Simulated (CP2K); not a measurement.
# AlClOF (SMILES [O][Al]([F])[Cl]): GFN2-xTB

Aim: the vertical ionisation energy of AlClOF at GFN2-xTB, from 2 runs. 

The calculation is run with CP2K 2026.2.

4 further runs of the same task are left out: 3 that didn't finish, 1 set aside as unsound or not needed. Runs told in other sessions of the task aren't counted.

## 1. The molecule

The species is AlClOF (4 atoms), meant as a doublet with charge 0. As SMILES, `[O][Al]([F])[Cl]`. The shape is that of a PBE0-D4/def2-TZVP optimisation.

Bond lengths: O1–Al2 1.724 Å, Al2–F3 1.632 Å, Al2–Cl4 2.063 Å. Angles: O1–Al2–F3 118.6°, O1–Al2–Cl4 118.4°, F3–Al2–Cl4 122.9°.

## 2. The energy at GFN2-xTB

run.inp

```
&global
   project_name run
   run_type ENERGY
   print_level MEDIUM
&end global

&force_eval
   method Quickstep
   &dft
      multiplicity 2
      uks T
      &qs
         method XTB
         eps_default 1.0E-10
         &xtb
            gfn_type TBLITE
            &tblite
               method GFN2
            &end tblite
            check_atomic_charges F
         &end xtb
      &end qs
      &poisson
         periodic NONE
         poisson_solver ANALYTIC
      &end poisson
      &scf
         scf_guess ATOMIC
         eps_scf 1.0E-06
         max_scf 150
         added_mos 8
         &diagonalization
            algorithm STANDARD
         &end diagonalization
         &mixing
            method DIRECT_P_MIXING
            alpha 0.4
         &end mixing
         &smear ON
            method FERMI_DIRAC
            electronic_temperature [K] 300
            fixed_magnetic_moment 1.0
         &end smear
      &end scf
      &print
         &moments
            periodic F
            reference COM
            max_moment 1
         &end moments
         &mo ON
            energies T
            occupation_numbers T
            ndigits 6
            &each
               qs_scf 0
            &end each
            add_last NUMERIC
         &end mo
         &hirshfeld OFF
         &end hirshfeld
      &end print
   &end dft
   &subsys
      &cell
         abc 18.3 18.8 18.3
         periodic NONE
      &end cell
      &coord
         O      0.993300     0.591700     1.294800
         Al     0.061900    -0.095200     0.016700
         F      0.278100    -1.671200    -0.348900
         Cl    -1.277700     1.114400    -0.982900
      &end coord
      &topology
         &center_coordinates
         &end center_coordinates
      &end topology
   &end subsys
&end force_eval
```

Started as:

```sh
$ OMP_NUM_THREADS=1 cp2k.psmp run.inp > run.out
```

The log of the run:

```text
CP2K| version string:                                       CP2K version 2026.2
[...]
 GLOBAL| Method name                                                        CP2K
[...]
 GLOBAL| Run type                                                         ENERGY
[...]
                             - Atoms:                                          4
[...]
                             - Spherical basis functions:                     26
[...]
 Number of electrons:                                                         12
[...]
  *** SCF run converged in    33 steps ***
[...]
  Fermi energy:                                                -0.40142625566528
[...]
 TB_DIPOLE| Moment [Debye]         -1.57573050       0.79996300      -1.41351685
 TB_DIPOLE| Derivative [a.u.]       0.00000000       0.00000000       0.00000000
[...]
 ENERGY| Total FORCE_EVAL ( QS ) energy [hartree]            -14.506140764771416
[...]
```

Wall time 0.36 s (1 thread of Arm Neoverse V1, shared host).

## 3. The singlet cation, same level

run.inp

```
&GLOBAL
    PROJECT_NAME run
    RUN_TYPE ENERGY
    PRINT_LEVEL MEDIUM
&END

&FORCE_EVAL
    METHOD QS
    &DFT
        CHARGE 1
        &QS
            METHOD XTB
            EPS_DEFAULT 1.0E-10
            &XTB
                GFN_TYPE TBLITE
                &TBLITE
                    METHOD GFN2
                &END
                CHECK_ATOMIC_CHARGES F
            &END
        &END
        ! no periodic images
        &POISSON
            PERIODIC NONE
            POISSON_SOLVER ANALYTIC
        &END
        ! SCF settings
        &SCF
            SCF_GUESS ATOMIC
            EPS_SCF 1.0E-06
            MAX_SCF 150
            ADDED_MOS 8
            &DIAGONALIZATION
                ALGORITHM STANDARD
            &END
            &MIXING
                METHOD DIRECT_P_MIXING
                ALPHA 0.4
            &END
            &SMEAR ON
                METHOD FERMI_DIRAC
                ELECTRONIC_TEMPERATURE [K] 300
            &END
        &END
        ! extra output
        &PRINT
            &MOMENTS
                PERIODIC F
                REFERENCE COM
                MAX_MOMENT 1
            &END
            &MO ON
                ENERGIES T
                OCCUPATION_NUMBERS T
                NDIGITS 6
                &EACH
                    QS_SCF 0
                &END
                ADD_LAST NUMERIC
            &END
            &HIRSHFELD OFF
            &END
        &END
    &END
    ! structure
    &SUBSYS
        ! vacuum box
        &CELL
            ABC 18.3 18.8 18.3
            PERIODIC NONE
        &END
        &COORD
            O      0.993300     0.591700     1.294800
            Al     0.061900    -0.095200     0.016700
            F      0.278100    -1.671200    -0.348900
            Cl    -1.277700     1.114400    -0.982900
        &END
        &TOPOLOGY
            &CENTER_COORDINATES
            &END
        &END
    &END
&END
```

Started as:

```sh
$ OMP_NUM_THREADS=1 cp2k.psmp -i run.inp > run.out 2>&1
```

The log of the run:

```text
CP2K| version string:                                       CP2K version 2026.2
[...]
 GLOBAL| Method name                                                        CP2K
[...]
 GLOBAL| Run type                                                         ENERGY
[...]
                             - Atoms:                                          4
[...]
                             - Spherical basis functions:                     26
[...]
 Number of electrons:                                                         22
[...]
  *** SCF run converged in    79 steps ***
[...]
  Fermi energy:                                                -0.74973008549063
[...]
 TB_DIPOLE| Moment [Debye]         -1.65688473       1.78362774      -1.12664459
 TB_DIPOLE| Derivative [a.u.]       0.00000000       0.00000000       0.00000000
[...]
 ENERGY| Total FORCE_EVAL ( QS ) energy [hartree]            -13.886047332536682
[...]
```

It took 0.36 s on 1 thread of Arm Neoverse V1, shared host.

## 4. Results

At GFN2-xTB:

```
                                                 quantity         value
                             doublet AlClOF: total energy  -14.50614 Eh
doublet AlClOF: dipole moment (from atomic charges alone)        2.26 D
       doublet AlClOF: HOMO energy (highest over α and β)     -12.95 eV
        doublet AlClOF: LUMO energy (lowest over α and β)     -12.64 eV
                        doublet AlClOF: dispersion energy  -5.15 kJ/mol
                             singlet cation: total energy  -13.88605 Eh
                              singlet cation: HOMO energy     -20.52 eV
                              singlet cation: LUMO energy     -20.28 eV
                            singlet cation: HOMO–LUMO gap       0.24 eV
                        singlet cation: dispersion energy  -4.51 kJ/mol
       vertical ionisation energy (to the singlet cation)     16.874 eV
```

What this shows: Removing an electron at fixed nuclei costs 16.87 eV (389 kcal/mol). Only the singlet of the ionised species was computed; a triplet could lie lower. No empirical shift is applied, and without it xTB methods put this difference several eV too high. The dipole (doublet AlClOF) comes from point charges on the atoms alone, without atomic dipoles, so it is partial.
